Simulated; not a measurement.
**GaAs: single point**

Aim: for GaAs, 2 runs in a chain (single point).

Computed with an electronic-structure code (DFT PBE, scalar-relativistic, plane waves, PAW, unless a step's input says otherwise).

## Step 1: The system as given

It takes space group I-4m2 (No. 119, tetragonal). The conventional cell has a = 3.987 Å, b = 3.987 Å, c = 5.681 Å, α = 90.00°, β = 90.00°, γ = 90.00°. Ga (site symmetry -4m2) has 4 As at 2.45 Å as nearest neighbours. As (site symmetry -4m2) is surrounded by 4 Ga at 2.45 Å.

As a file:

```cif
data_structure
_symmetry_space_group_name_H-M 'P 1'
_symmetry_Int_Tables_number 1
_cell_length_a 4.0023
_cell_length_b 4.0023
_cell_length_c 3.9873
_cell_angle_alpha 60.124
_cell_angle_beta 60.124
_cell_angle_gamma 59.752
_cell_volume 45.16
loop_
_atom_site_label
_atom_site_type_symbol
_atom_site_fract_x
_atom_site_fract_y
_atom_site_fract_z
_atom_site_occupancy
Ga1 Ga 0.00000 0.00000 0.00000 1
As1 As 0.25000 0.25000 0.25000 1
```

## Step 2: Single point: GaAs, no spin

input.yaml reads:

```yaml
crystal:
  lattice:
    - [0.0, 2.81943375, 2.8406325]
    - [2.81943375, 0.0, 2.8406325]
    - [2.81943375, 2.81943375, 0.0]
  atoms:
    - { symbol: Ga, position: [0.0, 0.0, 0.0] }
    - { symbol: As, position: [0.25, 0.25, 0.25] }
scf:
  occupations: { method: gaussian, width: 0.01 }
  n_extra_bands: 4
output:
  eigenvalues: true
  efg: { quadrupole_moments_barn: { Ga: 0.171, As: 0.314 } }
  write_density: true
  write_potential: true
  elf: true
  volumetric_format: npy
hamiltonian:
  xc: pbe
kpoints:
  mp_grid: { grid: [14, 14, 14] }
basis:
  ecutwfc: 650
```

Started as:

```
$ dft run input.yaml --threads 4 --pin off --max-ram 6144MiB --backend cpu --events-out ev --progress --plain --runs-dir out
```

Standard output, cut to the lines that bear on the results:

```text
Warning: RAYON_NUM_THREADS=4 ignored (pool sized by the plan → 4); use --threads N
scf.n_extra_bands = 4 over 14 filled bands (N_el = 28.0): the run solves 18 bands
[...]
Pseudopotentials: kind: paw
Pseudopotential: Ga, paw, valence charge 13, recommended cutoff 420 eV (normal), Ga.paw
Pseudopotential: As, paw, valence charge 15, recommended cutoff 420 eV (normal), As.paw
Functional definition: PBE
[...]
Crystal: 2 atoms, lattice volume = 45.162 Å³
Basis set: ecut = 650 eV, 1695 PW (Γ)
Bands: 18, of which v1, the nominal top of the filled ones, is band 14 counted from 1 (13 counted from 0)
Symmetry: 8 space group operations
Space group: I-4m2 (ITA 119), of the structure as read, at distance tolerance 3.6e-5 Å
k-points: 244 of 2744 (time reversal used)
[...]
SCF iter   1: F=—  HF=-8639.841713 eV  |F-HF|=—  |Δ(HF+E_count)|=         —  Δρ=1.93e-3  dr2=2.74e-3  ethr=1.77e-3  ⟨swp⟩=6.0  Hψ=21195  notcnv=0
[...]
SCF iter   6: F=-8639.840637 eV  HF=-8639.840637 eV  |F-HF|=1.09e-8  |Δ(HF+E_count)|=   5.84e-9  Δρ=6.29e-6  dr2=1.31e-8  ethr=3.57e-10  ⟨swp⟩=4.0  Hψ=16219  notcnv=0
[...]
SCF converged after 6 iterations
Free energy (F): -8639.840637 eV
[...]
E sigma→0 (E₀):  -8639.840637 eV
Fermi energy:    8.453363 eV
[...]
--- PAW observables at the nuclei: V_zz in 10²¹ V/m², potentials from the cell's mean, atoms counted from 1 ---
  atom   1  Ga V_zz =    -0.137483   η = 0.0000   by run symmetry: allowed   C_q = -0.5685 MHz
            electrostatic potential = -4130.769475 V   contact ρ = none
  atom   2  As V_zz =    +0.191298   η = 0.0000   by run symmetry: allowed   C_q = +1.4524 MHz
            electrostatic potential = -4514.537175 V   contact ρ = none
--- Band table (eV; the first three rows and the last of 244) ---
  k-point 0: bands = ["-26.9550", "-26.9550", "-26.9543", "-26.9454", "-26.9445", "-6.5978", "-6.5960", "-6.5960", "-6.5181", "-6.5170", "-4.5434", "8.1573", "8.2008", "8.2008", "8.7058", "11.9213", "11.9213", "11.9413"]
[...]
```

Wall time 21 s (4 threads of Arm Neoverse N1, shared host); peak memory 0.71 GiB.

The maps below are laid out on this run's own conventional cell (a, b, c = 3.987, 3.987, 5.681 Å).

Density in a lattice plane of the grid's cell (edges 3.99 and 5.68 Å, at 0.000 of the third edge), which holds Ga and As.

Ten even steps from '0' (0.02 e/Å³) to '9' (52.38 e/Å³):
```
4200000000000002
0000000000000000
0000000000000000
0000000000000000
0000000000000000
0000000000000000
0000000000000000
0000000000000000
0000000000000000
0000000000000000
0000000000000000
0000000000000000
0000000000000000
0000000232000000
0000001363100000
0000000232000000
0000000000000000
0000000000000000
4200000000000002
9510000000000015
```
Columns run along the first of these edges and rows up along the second, over one cell in 16 and 20 even steps from the bottom left corner. Atoms in the plane (fractional): Ga at (0.00, 0.00), As at (0.50, 0.25).

ELF in the same plane.

Ten even steps from ' ' (0.01) to '@' (0.76):
```
    ..----------------------..  
..::------::....  ....::------::
--------::..          ..::------
------::::..          ..::::----
--::::....              ....::::
......                      ....
                                
                                
          ..::::--::::..        
        ..--++******++--..      
      ::==**####%%####**==::    
    ..--**####%%%%%%%%##**--..  
  ..--++######**++**######++--..
..::==######++::::::++##%%##==::
--==**%%%%##==::--::==##%%%%**==
--==**@@@@%%**--::::**%%@@@@**==
----==##@@@@%%**++**%%@@@@##==--
....--==%%@@@@%%%%%%@@@@%%==--::
    ..--++%%%%%%%%%%%%%%++--..  
++  ..::--++**********++--::..  
```
Columns run along the first of these edges and rows up along the second, over one cell in 16 and 20 even steps from the bottom left corner. Atoms in the plane (fractional): Ga at (0.00, 0.00), As at (0.50, 0.25).

Both are smooth fields of the valence electrons: close to the nuclei they are not physical.

Outside the cores ELF peaks at 0.78 on the As–Ga line, 1.0 Å from As.

## Step 3: Single point

Against the reference cell of the series, the cell is strained.

input.yaml reads:

```yaml
crystal:
  lattice:
    - [0.0, 2.83356625, 2.8123675]
    - [2.83356625, 0.0, 2.8123675]
    - [2.83356625, 2.83356625, 0.0]
  atoms:
    - { symbol: Ga, position: [0.0, 0.0, 0.0] }
    - { symbol: As, position: [0.25, 0.25, 0.25] }
scf:
  occupations: { method: gaussian, width: 0.01 }
  n_extra_bands: 4
output:
  eigenvalues: true
  efg: { quadrupole_moments_barn: { Ga: 0.171, As: 0.314 } }
hamiltonian:
  xc: pbe
kpoints:
  mp_grid: { grid: [14, 14, 14] }
basis:
  ecutwfc: 650
```

Started as:

```
$ dft run input.yaml --threads 4 --pin off --max-ram 6144MiB --backend cpu --events-out ev --progress --plain --runs-dir out
```

Standard output, cut to the lines that bear on the results:

```text
Warning: RAYON_NUM_THREADS=4 ignored (pool sized by the plan → 4); use --threads N
scf.n_extra_bands = 4 over 14 filled bands (N_el = 28.0): the run solves 18 bands
[...]
[... 4 set-up lines as earlier in the session ...]
[...]
Crystal: 2 atoms, lattice volume = 45.162 Å³
Basis set: ecut = 650 eV, 1687 PW (Γ)
Bands: 18, of which v1, the nominal top of the filled ones, is band 14 counted from 1 (13 counted from 0)
[... 2 set-up lines as earlier in the session ...]
k-points: 244 of 2744 (time reversal used)
[...]
SCF iter   1: F=—  HF=-8639.841710 eV  |F-HF|=—  |Δ(HF+E_count)|=         —  Δρ=1.93e-3  dr2=2.73e-3  ethr=1.77e-3  ⟨swp⟩=6.0  Hψ=21219  notcnv=0
[...]
SCF iter   6: F=-8639.840641 eV  HF=-8639.840641 eV  |F-HF|=1.17e-8  |Δ(HF+E_count)|=   1.98e-9  Δρ=6.44e-6  dr2=1.35e-8  ethr=3.57e-10  ⟨swp⟩=4.0  Hψ=16208  notcnv=0
[...]
SCF converged after 6 iterations
Free energy (F): -8639.840641 eV
[...]
E sigma→0 (E₀):  -8639.840641 eV
Fermi energy:    8.460232 eV
[...]
--- PAW observables at the nuclei: V_zz in 10²¹ V/m², potentials from the cell's mean, atoms counted from 1 ---
  atom   1  Ga V_zz =    +0.139613   η = 0.0000   by run symmetry: allowed   C_q = +0.5773 MHz
            electrostatic potential = -4130.769453 V   contact ρ = none
  atom   2  As V_zz =    -0.186947   η = 0.0000   by run symmetry: allowed   C_q = -1.4194 MHz
            electrostatic potential = -4514.537153 V   contact ρ = none
--- Band table (eV; the first three rows and the last of 244) ---
  k-point 0: bands = ["-26.9552", "-26.9545", "-26.9545", "-26.9454", "-26.9445", "-6.5972", "-6.5972", "-6.5953", "-6.5181", "-6.5170", "-4.5434", "8.1721", "8.1721", "8.2147", "8.7058", "11.9146", "11.9347", "11.9347"]
[...]
```

It took 16 s on 4 threads of Arm Neoverse N1, shared host; peak memory 0.69 GiB.

## Step 4: Summary of results

| step | volume (Å³/atom) | pressure (GPa) | energy above the lowest (meV/atom) | gap on the mesh (eV) | time |
| --- | --- | --- | --- | --- | --- |
| 2 | 22.58 | n/a | 0.0 | 0.50 | 21 s |
| 3 | 22.58 | n/a | 0.0 | 0.49 | 16 s |

What this shows: The values hold for the settings typed; their convergence was not tested in this session.

These are semilocal Kohn-Sham gaps, which aren't the measured quantity. Such gaps usually fall short of the measured ones.
